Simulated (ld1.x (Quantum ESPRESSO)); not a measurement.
# Pseudopotential generation for Sb: TM, LDA (PW92)

Task: generate the file, and judge it by its errors in other configurations, its logarithmic derivatives, its ghosts and its cutoff.

Program: ld1.x (Quantum ESPRESSO) 7.5. Reference atom: LDA (PW92), scalar-relativistic, spherical and spin-unpolarised. All values are calculated.

### 1 Settings

The settings as typed:

| Property | Result |
| --- | --- |
| element | antimony (Sb, Z = 51) |
| type | norm-conserving Troullier–Martins (Kleinman–Bylander form) |
| frozen core | [Kr] |
| valence charge | 15 |
| reference configuration | 4d10 5s2 5p3 |
| partial waves | 5s (bound): rc 2.05 bohr; 5p (bound): rc 2.15 bohr; 4d (bound): rc 0.95 bohr |
| local potential | all-electron potential smoothed inside 0.70 bohr (lloc = -2) |
| core correction | not asked for |

An earlier all-electron run gives the scale for the radii.

All-electron outer shells of the reference configuration (LDA (PW92), scalar-relativistic, ld1.x):

| shell | level (eV) | outermost node (bohr) | outermost maximum (bohr) |
| --- | --- | --- | --- |
| 4s | -148.50 | 0.39 | 0.73 |
| 4p | -101.61 | 0.39 | 0.76 |
| 4d | -33.56 | 0.38 | 0.84 |
| 5s | -13.09 | 0.95 | 1.88 |
| 5p | -4.99 | 1.04 | 2.32 |

### 2 The generation run

Contents of Sb.in:

```
 &input
   title='Sb', zed=51., rel=1, dft='PW', iswitch=3,
   config='[Kr] 4d10 5s2 5p3',
   nld=3, rlderiv=2.35, eminld=-4.0, emaxld=5.0, deld=0.02
 /
 &inputp
   pseudotype=2, tm=.true., lloc=-2, rcloc=0.70,
   nlcc=.false.,
   file_pseudopw='Sb.UPF', file_wfcaegen='ae.wfc', file_wfcncgen='nc.wfc', file_beta='beta', file_chi='chi'
 /
3
5S  1  0   2.00   0.00  2.05  2.05  0.0
5P  2  1   3.00   0.00  2.15  2.15  0.0
4D  3  2  10.00   0.00  0.95  0.95  0.0
 &test
   configts(1)='4d10 5s2 5p3'
 /
```

Started as:

```bash
$ ld1.x < Sb.in > Sb.out
```

Output in Sb.out (without the banner and most projector matrices):

```text
     Program LD1 v.7.5
     --------------------------- All-electron run ----------------------------

     Sb
     scalar relativistic calculation

     atomic number is 51.00
     dft =PW   lsd =0 sic =0 latt =0  beta=0.20 tr2=1.0E-14
     Exchange-correlation= PW
                           (   1   4   0   0   0   0   0)
     mesh =1243 r(mesh) =  98.80758 a.u. xmin = -7.00 dx = 0.01250
     1 Ry =  13.60569312 eV, c = 137.03599908

     n l     nl                  e(Ry)          e(Ha)          e(eV)
     1 0     1S 1( 2.00)     -2224.8633     -1112.4317    -30270.8078
     2 0     2S 1( 2.00)      -338.6274      -169.3137     -4607.2603
     2 1     2P 1( 6.00)      -304.1820      -152.0910     -4138.6070
     3 0     3S 1( 2.00)       -66.3499       -33.1749      -902.7364
     3 1     3P 1( 6.00)       -55.1207       -27.5603      -749.9548
     4 0     4S 1( 2.00)       -10.9142        -5.4571      -148.4955
     4 1     4P 1( 6.00)        -7.4679        -3.7340      -101.6061
     3 2     3D 1(10.00)       -37.9340       -18.9670      -516.1182
     4 2     4D 1(10.00)        -2.4665        -1.2332       -33.5583
     5 0     5S 1( 2.00)        -0.9618        -0.4809       -13.0853
     5 1     5P 1( 3.00)        -0.3670        -0.1835        -4.9927

     final scf error:  8.4E-15 reached in  36 iterations

     Etot =  -12951.934647 Ry,   -6475.967323 Ha, -176220.048155 eV

     Ekin =   13543.010712 Ry,    6771.505356 Ha,  184262.047709 eV
     Encl =  -31335.942556 Ry,  -15667.971278 Ha, -426347.218133 eV
     Eh   =    5170.143085 Ry,    2585.071543 Ha,   70343.380223 eV
     Exc  =    -329.145889 Ry,    -164.572944 Ha,   -4478.257954 eV

     normalization and overlap integrals

     s(1S/1S) =  1.000000  <r> =   0.0284  <r2> =    0.0011  r(max) =   0.0184
     s(2S/2S) =  1.000000  <r> =   0.1227  <r2> =    0.0178  r(max) =   0.1034
     s(2P/2P) =  1.000000  <r> =   0.1072  <r2> =    0.0140  r(max) =   0.0826
     s(3S/3S) =  1.000000  <r> =   0.3311  <r2> =    0.1253  r(max) =   0.2991
     s(3P/3P) =  1.000000  <r> =   0.3292  <r2> =    0.1257  r(max) =   0.2954
     s(4S/4S) =  1.000000  <r> =   0.7907  <r2> =    0.7076  r(max) =   0.7266
     s(4P/4P) =  1.000000  <r> =   0.8524  <r2> =    0.8303  r(max) =   0.7639
     s(3D/3D) =  1.000000  <r> =   0.3057  <r2> =    0.1108  r(max) =   0.2449
     s(4D/4D) =  1.000000  <r> =   1.0318  <r2> =    1.2596  r(max) =   0.8442
     s(5S/5S) =  1.000000  <r> =   2.2153  <r2> =    5.5935  r(max) =   1.8789
     s(5P/5P) =  1.000000  <r> =   2.9039  <r2> =    9.8264  r(max) =   2.3237

     ------------------------ End of All-electron run ------------------------

     --------------------- Generating NC pseudopotential ---------------------

      Generating local potential from pseudized AE potential:
      Matching radius rcloc =   0.7000
      Enforcing V''(0)=0 (lloc=-2)

      Local pseudo, rcloc= 0.700 Estimated cut-off energy=    62.10 Ry

      Wfc   5S  rcut= 2.051  Using Troullier-Martins method

      Wfc   5P  rcut= 2.156  Using Troullier-Martins method

      Wfc   4D  rcut= 0.945  Using Troullier-Martins method

     ------------------- End of pseudopotential generation -------------------

     [... the all-electron block is printed once more ...]


     Computing logarithmic derivative in   2.33835
     Computing logarithmic derivative in   2.33835
     Computing the partial wave expansion
     R is outside the sphere for l=    0 j= 0.00
     R is outside the sphere for l=    1 j= 0.00
     R is outside the sphere for l=    2 j= 0.00

     ---------------------- Testing the pseudopotential ----------------------

     Sb
     scalar relativistic calculation

     atomic number is 51.00   valence charge is 15.00
     dft =PW   lsd =0 sic =0 latt =0  beta=0.20 tr2=1.0E-14
     mesh =1243 r(mesh) =  98.80758 xmin = -7.00 dx = 0.01250

     n l     nl             e AE (Ry)        e PS (Ry)    De AE-PS (Ry)
     3 2     4D   1(10.00)       -2.46649       -2.46647       -0.00002
     1 0     5S   1( 2.00)       -0.96175       -0.96176        0.00000
     2 1     5P   1( 3.00)       -0.36695       -0.36695        0.00000

     eps = 5.7E-16  iter =  6

     Etot =  -12951.934647 Ry,   -6475.967323 Ha, -176220.048155 eV
     Etotps =  -160.985895 Ry,     -80.492947 Ha,   -2190.324683 eV

     Ekin =     115.792412 Ry,      57.896206 Ha,    1575.436028 eV
     Encl =    -420.278104 Ry,    -210.139052 Ha,   -5718.174907 eV
     Ehrt =     138.820649 Ry,      69.410325 Ha,    1888.751155 eV
     Ecxc =     -17.688981 Ry,      -8.844491 Ha,    -240.670850 eV
     Epseu=      22.368128 Ry,      11.184064 Ha,     304.333892 eV

     ---------------------- End of pseudopotential test ----------------------
```

It took 3.1 s on 1 thread of Neoverse-V1, shared host. This counts the later configuration tests of the new file too.

Partial waves on a coarse radial grid (AE all-electron, PS pseudo):

```
r (bohr)    4d AE   4d PS
   0.108  -0.3647  0.0133
   0.215  -0.5615  0.0953
   0.322  -0.2402  0.2721
   0.430   0.2436  0.5154
   0.538   0.6520  0.7581
   0.645   0.9129  0.9417
   0.752   1.0408  1.0449
   0.860   1.0703  1.0704
   0.968   1.0357  1.0357
   1.075   0.9652  0.9652
   1.182   0.8772  0.8772
   1.290   0.7827  0.7827
   1.398   0.6895  0.6895
   1.505   0.6026  0.6026
   1.612   0.5231  0.5231
   1.720   0.4511  0.4511
   1.828   0.3875  0.3875
   1.935   0.3323  0.3323
   2.042   0.2842  0.2842
   2.150   0.2422  0.2422
   2.258   0.2061  0.2061
   2.365   0.1754  0.1754
   2.472   0.1491  0.1491
   2.580   0.1265  0.1265
   2.688   0.1072  0.1072
   2.795   0.0909  0.0909
```

### 3 Configuration tests

Contents of Sb.test.in:

```
 &input
   title='Sb', zed=51., rel=1, dft='PW', iswitch=2,
   config='[Kr] 4d10 5s2 5p3'
 /
 &test
   file_pseudo='Sb.UPF', nconf=10,
   configts(1)='4d10 5s2 5p3',
   configts(2)='4d10 5s2 5p2',
   configts(3)='4d10 5s2 5p1',
   configts(4)='4d10 5s2 5p0',
   configts(5)='4d9 5s2 5p3',
   configts(6)='4d10 5s1 5p4',
   configts(7)='4d10 5s1 5p0',
   configts(8)='4d10 5s2 5p3.3',
   configts(9)='4d10 5s2 5p3', lsdts(9)=1,
   configts(10)='4d10 5s2 5p2', lsdts(10)=1
 /
```

Started as:

```bash
$ ld1.x < Sb.test.in > Sb.test.out
```

Sb.test.out, the pseudopotential blocks, each with the warnings that came before it:

```text
     ---------------------- Testing the pseudopotential ----------------------

     Sb
     scalar relativistic calculation

     atomic number is 51.00   valence charge is 15.00
     dft =PW   lsd =0 sic =0 latt =0  beta=0.20 tr2=1.0E-14
     mesh =1243 r(mesh) =  98.80758 xmin = -7.00 dx = 0.01250

     n l     nl             e AE (Ry)        e PS (Ry)    De AE-PS (Ry)
     3 2     4D   1(10.00)       -2.46649       -2.46647       -0.00002
     1 0     5S   1( 2.00)       -0.96175       -0.96176        0.00000
     2 1     5P   1( 3.00)       -0.36695       -0.36695        0.00000

     eps = 3.8E-16  iter =  6

     Etot =  -12951.934647 Ry,   -6475.967323 Ha, -176220.048155 eV
     Etotps =  -160.985895 Ry,     -80.492947 Ha,   -2190.324678 eV

     Ekin =     115.792412 Ry,      57.896206 Ha,    1575.436030 eV
     Encl =    -420.278104 Ry,    -210.139052 Ha,   -5718.174908 eV
     Ehrt =     138.820650 Ry,      69.410325 Ha,    1888.751159 eV
     Ecxc =     -17.688981 Ry,      -8.844491 Ha,    -240.670850 eV
     Epseu=      22.368128 Ry,      11.184064 Ha,     304.333892 eV

     ---------------------- End of pseudopotential test ----------------------

     ---------------------- Testing the pseudopotential ----------------------

     Sb
     [...]
     n l     nl             e AE (Ry)        e PS (Ry)    De AE-PS (Ry)
     3 2     4D   1(10.00)       -3.09424       -3.08865       -0.00559  !
     1 0     5S   1( 2.00)       -1.54004       -1.53907       -0.00097
     2 1     5P   1( 2.00)       -0.89873       -0.89822       -0.00051

     eps = 6.4E-15  iter = 13

     Etot =  -12951.308826 Ry,   -6475.654413 Ha, -176211.533425 eV
     Etotps =  -160.360135 Ry,     -80.180068 Ha,   -2181.810788 eV
     dEtot_ae =       0.625821 Ry
     dEtot_ps =       0.625759 Ry,   Delta E=       0.000062 Ry

     [...]
     ---------------------- End of pseudopotential test ----------------------

     ---------------------- Testing the pseudopotential ----------------------

     Sb
     [...]
     n l     nl             e AE (Ry)        e PS (Ry)    De AE-PS (Ry)
     3 2     4D   1(10.00)       -3.82131       -3.80658       -0.01473  !
     1 0     5S   1( 2.00)       -2.19149       -2.18895       -0.00254
     2 1     5P   1( 1.00)       -1.49989       -1.49845       -0.00145

     eps = 4.7E-15  iter = 14

     Etot =  -12950.114663 Ry,   -6475.057331 Ha, -176195.286008 eV
     Etotps =  -159.166626 Ry,     -79.583313 Ha,   -2165.572270 eV
     dEtot_ae =       1.819984 Ry
     dEtot_ps =       1.819268 Ry,   Delta E=       0.000716 Ry

     [...]
     ---------------------- End of pseudopotential test ----------------------

     ---------------------- Testing the pseudopotential ----------------------

     Sb
     [...]
     n l     nl             e AE (Ry)        e PS (Ry)    De AE-PS (Ry)
     3 2     4D   1(10.00)       -4.62681       -4.59946       -0.02735  !
     1 0     5S   1( 2.00)       -2.89550       -2.89110       -0.00440
     2 1     5P   1( 0.00)       -2.15025       -2.14767       -0.00258

     eps = 1.2E-15  iter = 12

     Etot =  -12948.293384 Ry,   -6474.146692 Ha, -176170.506251 eV
     Etotps =  -157.346885 Ry,     -78.673442 Ha,   -2140.813429 eV
     dEtot_ae =       3.641263 Ry
     dEtot_ps =       3.639010 Ry,   Delta E=       0.002253 Ry

     [...]
     ---------------------- End of pseudopotential test ----------------------

     BEWARE! Errors in PS-KS equations
     Warning: n=1, l=0 expected 0 nodes, found 1
     Warning: n=2, l=1 expected 0 nodes, found 1
     Warning: n=3, l=2 expected 0 nodes, found 1
     ---------------------- Testing the pseudopotential ----------------------

     Sb
     [...]
     n l     nl             e AE (Ry)        e PS (Ry)    De AE-PS (Ry)
     3 2     4D   1( 9.00)       -3.55964       -0.00398       -3.55566  !
     1 0     5S   1( 2.00)       -1.70307       -0.00046       -1.70261  !
     2 1     5P   1( 3.00)       -1.00696       -0.00005       -1.00691  !

     eps = 9.9E-15  iter = 40

     Etot =  -12948.935724 Ry,   -6474.467862 Ha, -176179.245733 eV
     Etotps =    -0.036909 Ry,      -0.018454 Ha,      -0.502167 eV
     dEtot_ae =       2.998923 Ry
     dEtot_ps =     160.948986 Ry,   Delta E=    -157.950063 Ry

     [...]
     ---------------------- End of pseudopotential test ----------------------

     ---------------------- Testing the pseudopotential ----------------------

     Sb
     [...]
     n l     nl             e AE (Ry)        e PS (Ry)    De AE-PS (Ry)
     3 2     4D   1(10.00)       -2.56824       -2.56843        0.00019
     1 0     5S   1( 1.00)       -1.02084       -1.02047       -0.00038
     2 1     5P   1( 4.00)       -0.40867       -0.40833       -0.00034

     eps = 7.7E-15  iter = 19

     Etot =  -12951.331077 Ry,   -6475.665538 Ha, -176211.836166 eV
     Etotps =  -160.382318 Ry,     -80.191159 Ha,   -2182.112596 eV
     dEtot_ae =       0.603570 Ry
     dEtot_ps =       0.603577 Ry,   Delta E=      -0.000007 Ry

     [...]
     ---------------------- End of pseudopotential test ----------------------

     Warning: convergence not achieved
     ---------------------- Testing the pseudopotential ----------------------

     Sb
     [...]
     n l     nl             e AE (Ry)        e PS (Ry)    De AE-PS (Ry)
     3 2     4D   1(10.00)       -5.59205       -5.60035        0.00830  !
     1 0     5S   1( 1.00)       -3.69783       -3.83952        0.14170  !
     2 1     5P   1( 0.00)       -2.89028       -2.89028        0.00000

     eps = 9.0E-01  iter =201

     Etot =  -12944.999662 Ry,   -6472.499831 Ha, -176125.692882 eV
     Etotps =  -143.468280 Ry,     -71.734140 Ha,   -1951.985389 eV
     dEtot_ae =       6.934985 Ry
     dEtot_ps =      17.517615 Ry,   Delta E=     -10.582630 Ry

     [...]
     ---------------------- End of pseudopotential test ----------------------

     ---------------------- Testing the pseudopotential ----------------------

     Sb
     [...]
     n l     nl             e AE (Ry)        e PS (Ry)    De AE-PS (Ry)
     3 2     4D   1(10.00)       -2.30313       -2.30408        0.00095
     1 0     5S   1( 2.00)       -0.80774       -0.80790        0.00016
     2 1     5P   1( 3.30)       -0.22558       -0.22564        0.00006

     eps = 8.0E-15  iter =  9

     Etot =  -12952.023254 Ry,   -6476.011627 Ha, -176221.253712 eV
     Etotps =  -161.074531 Ry,     -80.537265 Ha,   -2191.530639 eV
     dEtot_ae =      -0.088607 Ry
     dEtot_ps =      -0.088636 Ry,   Delta E=       0.000030 Ry

     [...]
     ---------------------- End of pseudopotential test ----------------------

     ---------------------- Testing the pseudopotential ----------------------

     Sb
     [...]
     n l     nl             e AE (Ry)        e PS (Ry)    De AE-PS (Ry)
     3 2     4D   1( 5.00)       -2.45981       -2.45967       -0.00014
     1 0     5S   1( 1.00)       -0.99905       -1.00041        0.00136
     2 1     5P   1( 3.00)       -0.40573       -0.40632        0.00059
     3 2     4D   2( 5.00)       -2.43788       -2.43645       -0.00143
     1 0     5S   2( 1.00)       -0.88407       -0.88095       -0.00311
     2 1     5P   2( 0.00)       -0.28995       -0.28812       -0.00183

     eps = 9.1E-15  iter = 21

     Etot =  -12952.020027 Ry,   -6476.010014 Ha, -176221.209816 eV
     Etotps =  -161.073132 Ry,     -80.536566 Ha,   -2191.511601 eV
     dEtot_ae =      -0.085381 Ry
     dEtot_ps =      -0.087237 Ry,   Delta E=       0.001857 Ry

     [...]
     ---------------------- End of pseudopotential test ----------------------

     ---------------------- Testing the pseudopotential ----------------------

     Sb
     [...]
     n l     nl             e AE (Ry)        e PS (Ry)    De AE-PS (Ry)
     3 2     4D   1( 5.00)       -3.09615       -3.09077       -0.00537  !
     1 0     5S   1( 1.00)       -1.57594       -1.57634        0.00040
     2 1     5P   1( 2.00)       -0.93598       -0.93626        0.00027
     3 2     4D   2( 5.00)       -3.07852       -3.07186       -0.00665  !
     1 0     5S   2( 1.00)       -1.48515       -1.48191       -0.00324
     2 1     5P   2( 0.00)       -0.84160       -0.83962       -0.00199

     eps = 9.6E-15  iter = 18

     Etot =  -12951.355311 Ry,   -6475.677656 Ha, -176212.165891 eV
     Etotps =  -160.407748 Ry,     -80.203874 Ha,   -2182.458589 eV
     dEtot_ae =       0.579336 Ry
     dEtot_ps =       0.578147 Ry,   Delta E=       0.001189 Ry

     [...]
     ---------------------- End of pseudopotential test ----------------------
```

2 tests gave no usable energy difference (4d9 5s2 5p3; 4d10 5s1 5p0).

Energies count from the reference configuration 4d10 5s2 5p3; the error is all-electron less pseudo. Spin-polarised rows fill open shells by Hund's rule and count from the unpolarised reference.

```tsv
valence configuration	charge	ΔE all-electron (eV)	error AE − PS (meV)
4d10 5s2 5p2	+1	8.515	+0.8
4d10 5s2 5p1	+2	24.762	+9.7
4d10 5s2 5p0	+3	49.542	+31
4d10 5s1 5p4	0	8.212	-0.1
4d10 5s2 5p3.3	-0.3	-1.206	+0.4
4d10 5s2 5p3 (spin-polarised)	0	-1.162	+25
4d10 5s2 5p2 (spin-polarised)	+1	7.882	+16
```

### 4 Does it scatter like the atom?

Taken from the files of the generation run. The phase is arctan(r·u′/u) with u = r·R, unwrapped, with energies in Ry. A pole is an energy at which the radial function vanishes at the test radius. The pseudo phase is shifted by a multiple of π to meet the all-electron one at the reference energy. Levels narrower than the energy grid can be missing from the poles. The last column is the largest difference on the grid between −1 and +1 Ry.

```tsv
channel	radius (bohr)	reference (Ry)	poles AE	poles PS	window around the reference with phases within 0.05 rad (Ry)	largest difference near zero (rad)
s	2.34	-0.96	1.04	0.60, 2.06	below 0.6	0.094
p	2.34	-0.37	2.56	2.23	below 2.9	0.012
d	2.34	-2.47	-2.35	-2.35	the whole range	0.004
```

Phases (rad) along the scan:

```
E (Ry)    s AE    s PS    p AE    p PS
 -4.00   1.287   1.284   1.323   1.319
 -3.52   1.250   1.246   1.300   1.296
 -3.04   1.196   1.191   1.270   1.266
 -2.56   1.107   1.101   1.228   1.224
 -2.08   0.935   0.927   1.168   1.163
 -1.60   0.507   0.497   1.069   1.065
 -1.12  -0.464  -0.465   0.882   0.879
 -0.64  -1.112  -1.115   0.456   0.454
 -0.16  -1.355  -1.367  -0.394  -0.395
  0.32  -1.473  -1.502  -1.016  -1.023
  0.80  -1.544  -1.638  -1.279  -1.292
  1.28  -1.595  -4.285  -1.410  -1.426
  1.76  -1.636  -4.667  -1.488  -1.510
  2.24  -1.674  -4.733  -1.542  -1.572
  2.72  -1.711  -4.775  -1.584  -1.626
  3.20  -1.753  -4.811  -1.620  -1.682
  3.68  -1.804  -4.846  -1.653  -1.753
  4.16  -1.874  -4.884  -1.686  -1.872
  4.64  -1.981  -4.930  -1.723  -2.173
```

### 5 Plane-wave convergence, by spherical Bessel functions

This step uses the generator's waves and projectors in a separate script. Basis: spherical Bessel functions vanishing at 20 bohr, q² up to the cutoff; potential fixed at the reference.

All-electron valence levels (Ry): 5s -0.9617, 5p -0.3669, 4d -2.4665. The lowest levels of each channel (Ry) by cutoff; the last column sums, over occupied levels, occupation times the distance from the level at 400 Ry. A positive value at high cutoff is not a bound level.

```csv
cutoff (Ry),s #1,s #2,p #1,p #2,d #1,f #1,Σ f·Δε (mRy)
8,-3.9514,-0.9300,-0.3625,0.0261,-0.0942,0.1109,23799.7
21,-19.3271,-0.9571,-2.2580,-0.3659,-1.0499,0.1109,14177.5
40,-27.1901,-0.9616,-9.8993,-0.3669,-2.0445,0.1109,4220.5
70,-29.3914,-0.9617,-13.7776,-0.3669,-2.4265,0.1109,400.1
110,-29.6324,-0.9617,-14.6049,-0.3669,-2.4650,0.1109,14.8
120,-29.6348,-0.9617,-14.6305,-0.3669,-2.4659,0.1109,6.1
160,-29.6359,-0.9617,-14.6467,-0.3669,-2.4664,0.1109,0.5
200,-29.6385,-0.9617,-14.6473,-0.3669,-2.4664,0.1109,0.5
400,-29.6397,-0.9617,-14.6490,-0.3669,-2.4665,0.1109,0.0
```

The sum stays within 10 mRy from 120 Ry and within 1 mRy from 160 Ry. The sum leaves out empty levels, which can need more. Ghost test: ghost states, bound below the all-electron valence or empty levels of the same l: s at -403.3 eV, p at -199.3 eV.

### 6 Outcome

| quantity | value |
| --- | --- |
| cutoffs for 10 and 1 mRy, occupied levels | 120 Ry and 160 Ry |
| bound ghosts | s at -403.27 eV, p at -199.31 eV |
| largest test error (AE − PS), unpolarised tests | +31 meV, for 4d10 5s2 5p0 (2 tests unsolved) |
| largest phase difference near zero energy, channels read | 0.094 rad |

What this shows: It has a bound ghost (s, p), a state that the atom doesn't have, and that rules the file out. The worst unpolarised test, 4d10 5s2 5p0, is off by 31 meV on 49.5 eV; by total energies transferability rates as fair where solved. That test lies far up in energy; among those under 40 eV, nearer to bonding, the largest error is 9.7 meV. Of the tests 2 gave no usable energy difference, which is a warning in itself. The potential is hard: the looser tolerance needs 120 Ry. The slowest occupied level is 4d: taken alone it needs 120 Ry to come within 1 mRy, against 30 Ry for 5s. Of the channels read, s scatters worst near zero energy, by up to 0.09 rad.
